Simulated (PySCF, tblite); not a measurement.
# C5H5NO: tautomers, NMR shifts, electronic excitations, part 2 of 3

tblite 0.8.0 and PySCF 2.14.0. Atoms count from 0.

## (12) Single point (C5H5NO, O=C1C=NC=CC1): PBE0-D3(BJ)/def2-TZVP

Geometry: PBE0-D3(BJ)/def2-SVP.

What the job is given:

```
{"job": {"kind": "sp", "xc": "PBE0", "basis": "def2-TZVP", "d3": "d3bj", "grid": 2}, "charge": 0, "multiplicity": 1}
O      1.881798    -1.673784     0.053691
C      1.051153    -0.794098     0.030633
C      1.448602     0.641203     0.002854
N      0.630760     1.625030    -0.038684
C     -0.743822     1.380201    -0.054528
C     -1.289375     0.152886    -0.025651
C     -0.437245    -1.066233     0.021048
H      2.530051     0.836275     0.015612
H     -1.366288     2.277756    -0.091961
H     -2.376260     0.035641    -0.037500
H     -0.653030    -1.732881    -0.834373
H     -0.674582    -1.682922     0.907420
```

The log of the run:

```text
coarse grid: 10680 points
cycle   1  E = -323.1123671529  dE =  1.230e+00  |g| = 8.004e-01  |ddm| = 2.872e+00
cycle   2  E = -322.6590414792  dE =  4.533e-01  |g| = 1.714e+00  |ddm| = 5.559e+00
cycle   3  E = -323.2361753850  dE = -5.771e-01  |g| = 1.529e-01  |ddm| = 4.755e+00
cycle   4  E = -323.2396943302  dE = -3.519e-03  |g| = 1.023e-01  |ddm| = 2.137e-01
cycle   5  E = -323.2417979264  dE = -2.104e-03  |g| = 3.757e-02  |ddm| = 1.077e-01
cycle   6  E = -323.2421139113  dE = -3.160e-04  |g| = 7.256e-03  |ddm| = 3.198e-02
cycle   7  E = -323.2421238583  dE = -9.947e-06  |g| = 2.705e-03  |ddm| = 1.168e-02
final grid: 105104 points
cycle   8  E = -323.2279737555  dE = -3.440e-05  |g| = 1.309e-02  |ddm| = 7.290e-02
cycle   9  E = -323.2278587398  dE =  1.150e-04  |g| = 2.733e-02  |ddm| = 3.761e-02
cycle  10  E = -323.2280079520  dE = -1.492e-04  |g| = 1.758e-03  |ddm| = 2.970e-02
cycle  11  E = -323.2280085300  dE = -5.780e-07  |g| = 5.373e-04  |ddm| = 2.698e-03
cycle  12  E = -323.2280085872  dE = -5.719e-08  |g| = 2.482e-04  |ddm| = 5.649e-04
cycle  13  E = -323.2280086026  dE = -1.543e-08  |g| = 4.317e-05  |ddm| = 2.445e-04
cycle  14  E = -323.2280086029  dE = -3.017e-10  |g| = 2.373e-05  |ddm| = 4.703e-05
converged SCF energy = -323.2280086029
```

It took 25 s on 1 thread of Arm Neoverse N1, shared host.

## (13) Single point (C5H5NO, O=C1C=NC=CC1): PBE0-D3(BJ)/def2-TZVP in tetrahydrofuran

Geometry: PBE0-D3(BJ)/def2-SVP.

The job, as its differences from that of step 12:

```diff
@@ -1,2 +1,2 @@
-{"job": {"kind": "sp", "xc": "PBE0", "basis": "def2-TZVP", "d3": "d3bj", "grid": 2}, "charge": 0, "multiplicity": 1}
+{"job": {"kind": "sp", "xc": "PBE0", "basis": "def2-TZVP", "d3": "d3bj", "grid": 2, "solvent": "tetrahydrofuran"}, "charge": 0, "multiplicity": 1}
 O      1.881798    -1.673784     0.053691
```

The log of the run:

```text
final grid: 105104 points
cycle   1  E = -323.2367679894  dE = -6.322e-04  |g| = 5.383e-02  |ddm| = 2.554e-01
cycle   2  E = -323.2352067528  dE =  1.561e-03  |g| = 1.057e-01  |ddm| = 1.837e-01
cycle   3  E = -323.2373725685  dE = -2.166e-03  |g| = 4.972e-03  |ddm| = 1.102e-01
cycle   4  E = -323.2373767054  dE = -4.137e-06  |g| = 3.302e-03  |ddm| = 6.838e-03
cycle   5  E = -323.2373791991  dE = -2.494e-06  |g| = 7.270e-04  |ddm| = 3.368e-03
cycle   6  E = -323.2373792976  dE = -9.853e-08  |g| = 3.318e-04  |ddm| = 1.608e-03
cycle   7  E = -323.2373793213  dE = -2.366e-08  |g| = 1.357e-04  |ddm| = 3.702e-04
cycle   8  E = -323.2373793255  dE = -4.188e-09  |g| = 2.817e-05  |ddm| = 1.186e-04
converged SCF energy = -323.2373793255
```

Wall time 23 s (1 thread of Arm Neoverse N1, shared host).

## (14) Tautomers: PBE0-D3(BJ)/def2-TZVP

This step combines the energies above: geometries from PBE0-D3(BJ)/def2-SVP, zero-point and thermal terms from PBE0-D3(BJ)/def2-SVP.

What the job is given:

```
{"job": {"kind": "ta", "tautomers": ["O=C1C=NC=CC1"], "geom": {"xc": "PBE0", "basis": "def2-SVP", "d3": "d3bj", "grid": 1}, "hess": 1, "level": {"xc": "PBE0", "basis": "def2-TZVP", "d3": "d3bj", "solvents": ["tetrahydrofuran"]}}, "charge": 0, "multiplicity": 1}
O      2.263299     0.635147    -0.207146
C      0.988209     0.218828    -0.093651
C     -0.032373     1.168849    -0.016256
C     -1.341972     0.720731     0.104634
C     -1.590015    -0.652794     0.143747
N     -0.620050    -1.558591     0.067427
C      0.631284    -1.135746    -0.048669
H      2.845955    -0.131414    -0.251239
H      0.218671     2.231111    -0.050960
H     -2.168184     1.432312     0.169878
H     -2.613271    -1.031528     0.241211
H      1.416102    -1.903969    -0.111915
```

Output (the driver's rows laid out field by field):

```text
tautomers, PBE0-D3(BJ)/def2-TZVP // PBE0-D3(BJ)/def2-SVP

row 1
  formula                 C5H5NO
  charge                  0
  multiplicity            1
  smiles                  Oc1cccnc1
  kept                    yes
  pieces                  1
  point_group             Cs
  electronic              0.0
  enthalpy                0.0
  free_energy             0.0
  solution                tetrahydrofuran 0.0
  share_gas               1.0
  share_solution          tetrahydrofuran 1.0

row 2
  formula                 C5H5NO
  charge                  0
  multiplicity            1
  smiles                  O=C1C=NC=CC1
  kept                    yes
  pieces                  1
  point_group             Cs
  electronic              100.54
  enthalpy                96.13
  free_energy             93.35
  solution                tetrahydrofuran 95.83
  share_gas               4.424e-17
  share_solution          tetrahydrofuran 1.627e-17
```

Run time: 17 min. Hardware: 1 thread of Arm Neoverse N1, shared host.

Energies above the first form (kJ/mol, gas phase, 298 K for the thermal columns):

```csv
no.,tautomer,electronic,enthalpy,free energy
form 0,Oc1cccnc1,0.0,0.0,0.0
form 1,O=C1C=NC=CC1,100.5,96.1,93.3
```

Free energies in a continuum (kJ/mol, same sign): tetrahydrofuran: form 0 0.0, form 1 95.8.

Shares at 298 K in the gas phase: 0: 100 %, 1: 0 %.

## (15) NMR shifts: GIAO PBE0/pcSseg-1

The job, as its differences from that of step 14:

```diff
@@ -1,2 +1,2 @@
-{"job": {"kind": "ta", "tautomers": ["O=C1C=NC=CC1"], "geom": {"xc": "PBE0", "basis": "def2-SVP", "d3": "d3bj", "grid": 1}, "hess": 1, "level": {"xc": "PBE0", "basis": "def2-TZVP", "d3": "d3bj", "solvents": ["tetrahydrofuran"]}}, "charge": 0, "multiplicity": 1}
+{"job": {"kind": "nmr", "xc": "PBE0", "basis": "pcSseg-1", "pop": false}, "charge": 0, "multiplicity": 1}
 O      2.263299     0.635147    -0.207146
```

With the program's defaults for keys left out, this is: GIAO PBE0/pcSseg-1 NMR shielding, non-relativistic, gas phase.

The log of the run:

```text
coarse grid: 10680 points
cycle   1  E = -322.9846552376  dE =  1.305e+00  |g| = 5.744e-01  |ddm| = 3.377e+00
cycle   2  E = -322.9377314463  dE =  4.692e-02  |g| = 7.848e-01  |ddm| = 1.185e+00
cycle   3  E = -323.0477293692  dE = -1.100e-01  |g| = 9.178e-02  |ddm| = 6.690e-01
cycle   4  E = -323.0493875225  dE = -1.658e-03  |g| = 3.321e-02  |ddm| = 9.086e-02
cycle   5  E = -323.0496238654  dE = -2.363e-04  |g| = 1.069e-02  |ddm| = 3.752e-02
cycle   6  E = -323.0496475706  dE = -2.371e-05  |g| = 5.096e-03  |ddm| = 1.537e-02
cycle   7  E = -323.0496538251  dE = -6.255e-06  |g| = 1.054e-03  |ddm| = 5.277e-03
final grid: 105104 points
cycle   8  E = -323.0985946698  dE = -2.427e-05  |g| = 8.920e-03  |ddm| = 3.377e-02
cycle   9  E = -323.0985749756  dE =  1.969e-05  |g| = 1.346e-02  |ddm| = 1.905e-02
cycle  10  E = -323.0986111703  dE = -3.619e-05  |g| = 1.438e-03  |ddm| = 1.169e-02
cycle  11  E = -323.0986116497  dE = -4.794e-07  |g| = 3.685e-04  |ddm| = 1.590e-03
cycle  12  E = -323.0986116776  dE = -2.790e-08  |g| = 1.557e-04  |ddm| = 4.600e-04
cycle  13  E = -323.0986116834  dE = -5.726e-09  |g| = 2.462e-05  |ddm| = 1.608e-04
cycle  14  E = -323.0986116835  dE = -9.345e-11  |g| = 1.143e-05  |ddm| = 2.371e-05
converged SCF energy = -323.0986116835

GIAO shielding tensors (ppm)
atom      isotropic    diamagn.    paramagn.     s11        s22        s33       span
  0 O      226.461     388.210    -161.749    185.560    243.725    250.098     64.538
  1 C       27.013     257.256    -230.243    -67.441     19.763    128.717    196.159
  2 C       58.905     251.899    -192.994    -30.694     37.409    170.000    200.694
  3 C       55.067     257.084    -202.017    -57.823     50.042    172.982    230.805
  4 C       37.416     251.397    -213.981    -68.661     34.263    146.647    215.308
  5 N     -101.404     330.114    -431.518   -422.621   -174.781    293.191    715.811
  6 C       44.699     253.336    -208.637    -44.582     51.983    126.695    171.277
  7 H       27.420      31.671      -4.252     19.514     25.707     37.038     17.524
  8 H       24.026      30.257      -6.231     20.598     24.004     27.475      6.877
  9 H       24.105      30.420      -6.315     21.444     23.612     27.258      5.813
 10 H       22.937      29.064      -6.127     19.334     23.074     26.403      7.069
 11 H       23.140      30.562      -7.422     19.368     22.609     27.443      8.075
```

It took 21 s on 1 thread of Arm Neoverse N1, shared host; peak memory 0.81 GiB.

Shifts follow as δ = σ(reference) − σ, with reference shieldings (ppm) from runs at the same level and on the same kind of geometry: $^{1}$H TMS 31.27, $^{13}$C TMS 184.4, $^{15}$N NH3 265.7, $^{17}$O H2O 334.6. The references are single molecules in the gas phase, so shifts against H2O, NH3, PH3, H3PO4 or CFCl3 are not on the usual liquid scales and can be off by tens of ppm.

```csv
atoms,environment,σ (ppm),δ (ppm),δ scaled to CDCl3
C1,aromatic carbon bearing oxygen,27.0,157.4,152.3
C4,aromatic CH next to a ring nitrogen,37.4,147.0,142.2
C6,aromatic CH next to a ring nitrogen,44.7,139.7,135.2
C3,aromatic CH,55.1,129.3,125.1
C2,aromatic CH,58.9,125.5,121.4
H10,hydrogen on an aromatic CH next to a ring nitrogen,22.94,8.33,8.11
H11,hydrogen on an aromatic CH next to a ring nitrogen,23.14,8.13,7.92
H8,hydrogen on an aromatic CH,24.03,7.24,7.08
H9,hydrogen on an aromatic CH,24.10,7.16,7.00
H7,hydrogen on a phenol-type oxygen,27.42,3.85,–
O0,phenol-type oxygen,226.5,108.1,–
N5,pyridine-type ring nitrogen,-101.4,367.1,–
```

The scaled column applies a straight-line fit of computed shieldings to shifts measured in CDCl3 (root-mean-square error 0.21 ppm for H, 2.0 ppm for C).

Ring of atoms C1, C2, C3, C4, N5, C6: NICS(0) -8.4, NICS(1) -11.0, NICS(1)zz -27.3 ppm (means of both faces).

## (16) NMR shifts (C₅H₅NO, O=C1C=NC=CC1): GIAO PBE0/pcSseg-1

What the job is given:

```
{"job": {"kind": "nmr", "xc": "PBE0", "basis": "pcSseg-1", "pop": false}, "charge": 0, "multiplicity": 1}
O      1.881798    -1.673784     0.053691
C      1.051153    -0.794098     0.030633
C      1.448602     0.641203     0.002854
N      0.630760     1.625030    -0.038684
C     -0.743822     1.380201    -0.054528
C     -1.289375     0.152886    -0.025651
C     -0.437245    -1.066233     0.021048
H      2.530051     0.836275     0.015612
H     -1.366288     2.277756    -0.091961
H     -2.376260     0.035641    -0.037500
H     -0.653030    -1.732881    -0.834373
H     -0.674582    -1.682922     0.907420
```

With the program's defaults for keys left out, this is: GIAO PBE0/pcSseg-1 NMR shielding, non-relativistic, gas phase.

The log of the run:

```text
coarse grid: 10680 points
cycle   1  E = -322.8858285465  dE =  1.240e+00  |g| = 7.852e-01  |ddm| = 3.313e+00
cycle   2  E = -322.4546120115  dE =  4.312e-01  |g| = 1.670e+00  |ddm| = 2.572e+00
cycle   3  E = -323.0072935251  dE = -5.527e-01  |g| = 1.369e-01  |ddm| = 1.994e+00
cycle   4  E = -323.0100433383  dE = -2.750e-03  |g| = 9.416e-02  |ddm| = 2.047e-01
cycle   5  E = -323.0118424693  dE = -1.799e-03  |g| = 3.327e-02  |ddm| = 9.294e-02
cycle   6  E = -323.0120937214  dE = -2.513e-04  |g| = 6.646e-03  |ddm| = 2.911e-02
cycle   7  E = -323.0121017560  dE = -8.035e-06  |g| = 2.651e-03  |ddm| = 7.167e-03
final grid: 105104 points
cycle   8  E = -323.0629312999  dE = -2.109e-06  |g| = 1.354e-02  |ddm| = 2.633e-02
cycle   9  E = -323.0628072644  dE =  1.240e-04  |g| = 2.843e-02  |ddm| = 3.425e-02
cycle  10  E = -323.0629682560  dE = -1.610e-04  |g| = 1.552e-03  |ddm| = 2.431e-02
cycle  11  E = -323.0629687538  dE = -4.978e-07  |g| = 4.007e-04  |ddm| = 1.422e-03
cycle  12  E = -323.0629687861  dE = -3.233e-08  |g| = 1.867e-04  |ddm| = 4.893e-04
cycle  13  E = -323.0629687949  dE = -8.787e-09  |g| = 3.381e-05  |ddm| = 1.946e-04
cycle  14  E = -323.0629687950  dE = -1.594e-10  |g| = 2.118e-05  |ddm| = 4.262e-05
converged SCF energy = -323.0629687950

GIAO shielding tensors (ppm)
atom      isotropic    diamagn.    paramagn.     s11        s22        s33       span
  0 O     -340.167     399.057    -739.224   -974.768   -408.774    363.042   1337.810
  1 C       -7.005     251.231    -258.236    -98.025    -32.099    109.110    207.135
  2 C       22.029     252.348    -230.320    -79.846     38.080    107.852    187.697
  3 N     -128.820     329.553    -458.374   -467.681   -182.174    263.393    731.075
  4 C       40.602     250.482    -209.879    -70.802     54.643    137.965    208.767
  5 C       51.705     258.295    -206.591    -52.441     48.172    159.384    211.825
  6 C      142.562     249.772    -107.210    115.708    154.503    157.474     41.767
  7 H       23.589      28.816      -5.227     22.008     22.244     26.515      4.506
  8 H       23.803      29.217      -5.414     21.371     22.408     27.628      6.257
  9 H       25.259      30.437      -5.178     23.637     24.597     27.542      3.905
 10 H       28.075      28.771      -0.696     24.205     27.483     32.537      8.332
 11 H       28.084      28.759      -0.674     24.235     27.456     32.563      8.328
```

Run time: 21 s. Hardware: 1 thread of Arm Neoverse N1, shared host; peak memory 0.81 GiB.

The references, computed at this level on geometries of the same kind, shield at (ppm): $^{1}$H TMS 31.27, $^{13}$C TMS 184.4, $^{15}$N NH3 265.7, $^{17}$O H2O 334.6. Their shielding less the atom's gives the shift. The references are single molecules in the gas phase, so shifts against H2O, NH3, PH3, H3PO4 or CFCl3 are not on the usual liquid scales and can be off by tens of ppm. Atoms listed in one row are averaged.

```csv
atoms,environment,σ (ppm),δ (ppm),δ scaled to CDCl3
C1,ketone carbonyl carbon,-7.0,191.4,185.4
C2,C=N carbon,22.0,162.4,157.2
C4,alkene CH,40.6,143.8,139.1
C5,alkene CH,51.7,132.7,128.4
C6,sp3 CH2 α to a carbonyl,142.6,41.8,40.1
H7,hydrogen on a C=N carbon,23.59,7.68,7.49
H8,hydrogen on an alkene CH,23.80,7.46,7.29
H9,hydrogen on an alkene CH,25.26,6.01,5.91
"H10, H11",hydrogen on an sp3 CH2 α to a carbonyl,28.08,3.19,3.24
O0,ketone oxygen,-340.2,674.7,–
N3,imine nitrogen,-128.8,394.5,–
```

The scaled column applies a straight-line fit of computed shieldings to shifts measured in CDCl3 (root-mean-square error 0.21 ppm for H, 2.0 ppm for C).

Ring of atoms C1, C2, N3, C4, C5, C6: NICS(0) 6.8, NICS(1) -0.4, NICS(1)zz 1.2 ppm (means of both faces).

## (17) Electronic excitations: TDDFT PBE0/def2-SVPD

What the job is given:

```
{"job": {"kind": "uv", "xc": "PBE0", "basis": "def2-SVPD", "nstates": 6, "ntriplets": 0}, "charge": 0, "multiplicity": 1}
O      2.263299     0.635147    -0.207146
C      0.988209     0.218828    -0.093651
C     -0.032373     1.168849    -0.016256
C     -1.341972     0.720731     0.104634
C     -1.590015    -0.652794     0.143747
N     -0.620050    -1.558591     0.067427
C      0.631284    -1.135746    -0.048669
H      2.845955    -0.131414    -0.251239
H      0.218671     2.231111    -0.050960
H     -2.168184     1.432312     0.169878
H     -2.613271    -1.031528     0.241211
H      1.416102    -1.903969    -0.111915
```

Method: TDDFT PBE0/def2-SVPD, vertical, gas phase, core orbitals frozen in the response.

The log of the run:

```text
coarse grid: 10680 points
cycle   1  E = -322.8120225738  dE =  1.238e+00  |g| = 5.438e-01  |ddm| = 8.258e+00
cycle   2  E = -322.7606283546  dE =  5.139e-02  |g| = 7.671e-01  |ddm| = 3.444e+00
cycle   3  E = -322.8723235876  dE = -1.117e-01  |g| = 8.574e-02  |ddm| = 2.058e+00
cycle   4  E = -322.8737841024  dE = -1.461e-03  |g| = 3.230e-02  |ddm| = 2.041e-01
cycle   5  E = -322.8740224851  dE = -2.384e-04  |g| = 8.719e-03  |ddm| = 1.523e-01
cycle   6  E = -322.8740362929  dE = -1.381e-05  |g| = 5.182e-03  |ddm| = 5.241e-02
cycle   7  E = -322.8740431316  dE = -6.839e-06  |g| = 9.308e-04  |ddm| = 1.859e-02
final grid: 105104 points
cycle   8  E = -322.9220050033  dE = -2.607e-05  |g| = 8.406e-03  |ddm| = 1.834e-01
cycle   9  E = -322.9219846746  dE =  2.033e-05  |g| = 1.300e-02  |ddm| = 6.164e-02
cycle  10  E = -322.9220206845  dE = -3.601e-05  |g| = 1.417e-03  |ddm| = 3.701e-02
cycle  11  E = -322.9220211788  dE = -4.943e-07  |g| = 3.536e-04  |ddm| = 5.552e-03
cycle  12  E = -322.9220212064  dE = -2.752e-08  |g| = 1.392e-04  |ddm| = 2.071e-03
cycle  13  E = -322.9220212110  dE = -4.626e-09  |g| = 2.831e-05  |ddm| = 5.552e-04
cycle  14  E = -322.9220212111  dE = -1.387e-10  |g| = 1.210e-05  |ddm| = 9.002e-05
converged SCF energy = -322.9220212111

Static polarisability (au): isotropic 67.500, principal 40.670 73.945 87.884

Singlet excitations
state   eV       nm        f      main configurations
  1   4.8587    255.2   0.00393   H-1->L 0.99
  2   5.1278    241.8   0.06575   H->L 0.88, H-2->L+1 0.11
  3   5.5429    223.7   0.00017   H-1->L+1 0.99
  4   6.0854    203.7   0.07651   H->L+1 0.78, H-2->L 0.20
  5   6.1250    202.4   0.00001   H->L+2 0.99
  6   6.8630    180.7   0.01214   H-1->L+2 0.95
```

It took 32 s on 1 thread of Arm Neoverse N1, shared host; peak memory 0.77 GiB.

The orbitals next to the gap, with their largest atomic shares:

```csv
orbital,eV,atoms
HOMO−3,-10.73,"O0 29 %, N5 24 %, C4 17 %"
HOMO−2,-8.28,"C2 27 %, C3 25 %, N5 18 %"
HOMO−1,-7.48,"N5 58 %, C6 11 %, C4 10 %"
HOMO,-6.99,"O0 20 %, C4 19 %, C1 17 %"
LUMO,-0.90,"N5 22 %, C2 22 %, C6 17 %"
LUMO+1,-0.24,"C4 22 %, C1 21 %, C3 16 %"
LUMO+2,0.37,"O0 38 %, H7 26 %, H11 11 %"
```

With each of the 6 states as a Gaussian band of 0.4 eV half-width at 1/e, the curve within the window shown has maxima at 242 nm (ε 2,800), 204 nm (ε 3,100) L/(mol cm). Beyond the last state computed it falls off for lack of states. The curve at chosen wavelengths:

| nm | ε (L/mol/cm) |
| --- | --- |
| 173 | 282 |
| 178 | 488 |
| 182 | 600 |
| 187 | 842 |
| 192 | 1496 |
| 197 | 2445 |
| 201 | 3003 |
| 206 | 3033 |
| 211 | 2427 |
| 215 | 1844 |
| 220 | 1413 |
| 225 | 1482 |
| 230 | 1923 |
| 234 | 2345 |
| 239 | 2711 |
| 244 | 2748 |
| 249 | 2460 |
| 253 | 2077 |
| 258 | 1539 |
| 263 | 1046 |
| 267 | 728 |
| 272 | 437 |
| 277 | 248 |
| 282 | 135 |
| 286 | 80 |
| 291 | 41 |

Ground-state properties from the same run:

```csv
property,computed
dipole moment (D),1.32
polarisability (Å³),10.00
HOMO–LUMO gap (eV),6.08
−ε(HOMO) (eV),6.99
```

## (18) Electronic excitations (C₅H₅NO, O=C1C=NC=CC1): TDDFT PBE0/def2-SVPD

What the job is given:

```
{"job": {"kind": "uv", "xc": "PBE0", "basis": "def2-SVPD", "nstates": 6, "ntriplets": 0}, "charge": 0, "multiplicity": 1}
O      1.881798    -1.673784     0.053691
C      1.051153    -0.794098     0.030633
C      1.448602     0.641203     0.002854
N      0.630760     1.625030    -0.038684
C     -0.743822     1.380201    -0.054528
C     -1.289375     0.152886    -0.025651
C     -0.437245    -1.066233     0.021048
H      2.530051     0.836275     0.015612
H     -1.366288     2.277756    -0.091961
H     -2.376260     0.035641    -0.037500
H     -0.653030    -1.732881    -0.834373
H     -0.674582    -1.682922     0.907420
```

Method: TDDFT PBE0/def2-SVPD, vertical, gas phase, core orbitals frozen in the response.

The log of the run:

```text
coarse grid: 10680 points
cycle   1  E = -322.7113101805  dE =  1.176e+00  |g| = 7.527e-01  |ddm| = 7.064e+00
cycle   2  E = -322.2745270835  dE =  4.368e-01  |g| = 1.648e+00  |ddm| = 3.556e+00
cycle   3  E = -322.8288308831  dE = -5.543e-01  |g| = 1.294e-01  |ddm| = 2.661e+00
cycle   4  E = -322.8310088953  dE = -2.178e-03  |g| = 9.691e-02  |ddm| = 7.262e-01
cycle   5  E = -322.8330491287  dE = -2.040e-03  |g| = 3.105e-02  |ddm| = 3.321e-01
cycle   6  E = -322.8332734861  dE = -2.244e-04  |g| = 6.126e-03  |ddm| = 9.396e-02
cycle   7  E = -322.8332805441  dE = -7.058e-06  |g| = 2.586e-03  |ddm| = 2.562e-02
final grid: 105104 points
cycle   8  E = -322.8830219492  dE = -5.090e-06  |g| = 1.255e-02  |ddm| = 1.432e-01
cycle   9  E = -322.8829086047  dE =  1.133e-04  |g| = 2.646e-02  |ddm| = 5.278e-02
cycle  10  E = -322.8830554849  dE = -1.469e-04  |g| = 1.485e-03  |ddm| = 3.536e-02
cycle  11  E = -322.8830559673  dE = -4.824e-07  |g| = 3.889e-04  |ddm| = 3.154e-03
cycle  12  E = -322.8830559997  dE = -3.247e-08  |g| = 1.655e-04  |ddm| = 1.735e-03
cycle  13  E = -322.8830560068  dE = -7.099e-09  |g| = 3.511e-05  |ddm| = 5.540e-04
cycle  14  E = -322.8830560070  dE = -1.785e-10  |g| = 2.158e-05  |ddm| = 1.154e-04
converged SCF energy = -322.8830560070

Static polarisability (au): isotropic 67.149, principal 42.189 72.937 86.322

Singlet excitations
state   eV       nm        f      main configurations
  1   2.6677    464.8   0.00092   H->L 0.99
  2   4.0678    304.8   0.11458   H-1->L 0.98
  3   4.2914    288.9   0.00101   H-2->L 0.90
  4   5.3917    230.0   0.00005   H->L+1 0.90, H-2->L 0.08
  5   6.4087    193.5   0.05050   H-1->L+1 0.78, H-3->L 0.20
  6   6.6519    186.4   0.00025   H-4->L 0.88, H-2->L+1 0.08
```

Wall time 31 s (1 thread of Arm Neoverse N1, shared host); peak memory 0.78 GiB.

The orbitals next to the gap, with their largest atomic shares:

```csv
orbital,eV,atoms
HOMO−3,-10.81,"O0 31 %, N3 21 %, C4 14 %"
HOMO−2,-8.89,"O0 35 %, N3 34 %, C2 7 %"
HOMO−1,-7.57,"C5 28 %, C4 24 %, C2 14 %"
HOMO,-7.22,"O0 33 %, N3 27 %, C2 11 %"
LUMO,-2.78,"N3 22 %, C2 17 %, C1 16 %"
LUMO+1,-0.23,"C1 20 %, C5 19 %, C4 16 %"
LUMO+2,0.58,"C5 20 %, C6 16 %, C4 12 %"
```

With each of the 6 states as a Gaussian band of 0.4 eV half-width at 1/e, the curve within the window shown has maxima at 304 nm (ε 4,700), 193 nm (ε 2,100) L/(mol cm). Beyond the last state computed it falls off for lack of states. The curve at chosen wavelengths:

```tsv
nm	ε (L/mol/cm)
178	329
195	2002
212	269
229	6
245	13
262	322
279	2002
296	4303
313	4316
330	2506
346	1049
363	318
380	83
397	27
414	23
431	29
447	35
464	37
481	35
498	30
515	24
532	18
548	13
565	9
582	6
599	4
```

Ground-state properties from the same run:

```csv
property,computed
dipole moment (D),3.03
polarisability (Å³),9.95
HOMO–LUMO gap (eV),4.44
−ε(HOMO) (eV),7.22
```

(Continued in part 3 of 3.)
